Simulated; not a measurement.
**SiGeH₅F: geometry optimisation**

The task: find the minimum of SiGeH₅F nearest to the start.

The runs use an electronic-structure code; RKS PBE0-D4/def2-SVPD.

## (1) Where the work starts

SMILES `F[SiH2][GeH3]`, 8 atoms, charge 0, spin multiplicity 1.

Atoms are counted from 1 here; the program's logs count them from 0.

Bond lengths: F1–Si2 1.667 Å, Si2–Ge3 2.393 Å, Si2–H4 1.504 Å, Si2–H5 1.504 Å, Ge3–H6 1.547 Å, Ge3–H7 1.551 Å, Ge3–H8 1.547 Å. Angles: F1–Si2–Ge3 109.1°, F1–Si2–H4 107.1°, F1–Si2–H5 107.0°, Ge3–Si2–H4 112.0°, Ge3–Si2–H5 111.8°, H4–Si2–H5 109.6°, Si2–Ge3–H6 110.9°, Si2–Ge3–H7 108.2°, Si2–Ge3–H8 111.1°, H6–Ge3–H7 108.6°, H6–Ge3–H8 109.2°, H7–Ge3–H8 108.7°.

Coordinates:

```xyz
8
FGeH5Si
F    -1.9802    1.1254   -0.4067
Si   -0.4720    0.6123   -0.8976
Ge    0.5403   -0.6441    0.8695
H    -0.6690   -0.2159   -2.1371
H     0.3237    1.8427   -1.2351
H     0.7251    0.2289    2.1333
H     1.9349   -1.1214    0.3885
H    -0.3107   -1.8850    1.2295
```

## (2) Relaxation

input.yaml reads:

```yaml
crystal:
  periodic: [false, false, false]
  atoms:
    - { symbol: F, position_ang: [-1.980165, 1.125362, -0.406734] }
    - { symbol: Si, position_ang: [-0.471954, 0.612318, -0.897596] }
    - { symbol: Ge, position_ang: [0.540303, -0.644106, 0.869505] }
    - { symbol: H, position_ang: [-0.669, -0.215863, -2.137077] }
    - { symbol: H, position_ang: [0.323725, 1.842676, -1.235093] }
    - { symbol: H, position_ang: [0.725054, 0.228863, 2.133313] }
    - { symbol: H, position_ang: [1.934904, -1.12144, 0.388476] }
    - { symbol: H, position_ang: [-0.310666, -1.88501, 1.229507] }
basis:
  gaussian: { orbitals: def2-SVPD }
hamiltonian:
  xc: pbe0
  dispersion: d4
output:
  forces: true
relax:
  f_tol: 0.003
  max_steps: 120
```

Started as:

```
$ dft run input.yaml --threads 1 --pin off --max-ram 2560MiB --backend cpu --events-out ev --progress --plain --runs-dir out
```

Standard output (excerpt; [...] marks lines left out):

```text
Warning: RAYON_NUM_THREADS=1 ignored (pool sized by the plan → 1); use --threads N
[...]
Functional definition: PBE0
[...]
1268 factors; integrals over basis functions are off by at most 3.0e-4 eV
[...]
mean field -67170.82453597 eV, -2468.4822716768 hartree, gradient 3.8e-5 eV, S^2 0.000000; 0 other end points of the search recorded, 0 dependent functions left out
[...]
reference -67170.82457228 eV, -2468.4822730111 hartree; 30, 30 occupied and 95, 95 virtual orbitals, 1268 factors
relax step   1: F+E_penalty+E_count = -67170.93963034 eV  Δ(F+E_penalty+E_count) = +0.000e0 eV  max|allowed force component| = 5.027e-1 eV/Å  Δτ_max = 0.0000 Å  (23 SCF iters, accepted)
[...]
relax step   5: F+E_penalty+E_count = -67170.95166159 eV  Δ(F+E_penalty+E_count) = -3.333e-4 eV  max|allowed force component| = 1.044e-2 eV/Å  Δτ_max = 0.0036 Å  (23 SCF iters, accepted)
[...]
relax step   6: F+E_penalty+E_count = -67170.95167087 eV  Δ(F+E_penalty+E_count) = -9.285e-6 eV  max|allowed force component| = 5.125e-4 eV/Å  Δτ_max = 0.0023 Å  (19 SCF iters, accepted)
1268 factors; integrals over basis functions are off by at most 2.8e-4 eV
mean field -67170.83619332 eV, -2468.4827000763 hartree, gradient 5.6e-5 eV, S^2 0.000000; 1 other end points of the search recorded, 0 dependent functions left out
[...]
reference -67170.83622959 eV, -2468.4827014093 hartree; 30, 30 occupied and 95, 95 virtual orbitals, 1268 factors
Total energy: -67170.95170715 eV, -2468.4869451314 hartree
Atom 0 at    -1.955700     1.111299    -0.393166 Å, force     0.000069     0.000089     0.000085 eV/Å
Atom 1 at    -0.467755     0.609960    -0.894199 Å, force     0.000078     0.000202    -0.000513 eV/Å
Atom 2 at     0.543134    -0.641088     0.861458 Å, force    -0.000370     0.000124    -0.000195 eV/Å
Atom 3 at    -0.672385    -0.212727    -2.121600 Å, force    -0.000168     0.000234     0.000126 eV/Å
Atom 4 at     0.315789     1.833096    -1.233620 Å, force     0.000047    -0.000512     0.000006 eV/Å
Atom 5 at     0.712365     0.230791     2.115434 Å, force    -0.000030    -0.000179     0.000218 eV/Å
Atom 6 at     1.930939    -1.120780     0.399817 Å, force    -0.000062     0.000177     0.000170 eV/Å
Atom 7 at    -0.314186    -1.867751     1.210176 Å, force     0.000437    -0.000135     0.000104 eV/Å
Dipole moment:     0.303502    -0.119990    -0.061204 e Å
```

It took 43 s on 1 thread of Arm Neoverse V2, shared host; peak memory 0.29 GiB.

The steps of the relaxation:

```tsv
step	energy from step 1 (eV)	largest force component (eV/Å)
1	0.0000	0.5027
2	-0.0099	0.2781
3	-0.0114	0.0675
4	-0.0117	0.0752
5	-0.0120	0.0104
6	-0.0120	0.0005
```

Bond lengths before and after, largest changes first:

```tsv
bond	before (Å)	after (Å)	change (Å)
F1–Si2	1.667	1.648	-0.019
Si2–H4	1.504	1.492	-0.012
Si2–H5	1.504	1.492	-0.012
Si2–Ge3	2.393	2.381	-0.012
Ge3–H7	1.551	1.539	-0.011
Ge3–H8	1.547	1.537	-0.010
Ge3–H6	1.547	1.537	-0.010
```

## (3) Results

| quantity | value |
| --- | --- |
| energy gained | 0.0120 eV |
| root mean square move | 0.019 Å |
| dipole moment | 1.59 D |

In words: Bond lengths: F1–Si2 1.648 Å, Si2–Ge3 2.381 Å, Si2–H4 1.492 Å, Si2–H5 1.492 Å, Ge3–H6 1.537 Å, Ge3–H7 1.539 Å, Ge3–H8 1.537 Å. Angles: F1–Si2–Ge3 108.6°, F1–Si2–H4 107.1°, F1–Si2–H5 107.1°, Ge3–Si2–H4 112.0°, Ge3–Si2–H5 112.1°, H4–Si2–H5 109.7°, Si2–Ge3–H6 110.5°, Si2–Ge3–H7 109.0°, Si2–Ge3–H8 110.5°, H6–Ge3–H7 108.8°, H6–Ge3–H8 109.2°, H7–Ge3–H8 108.8°. No frequencies were computed here.
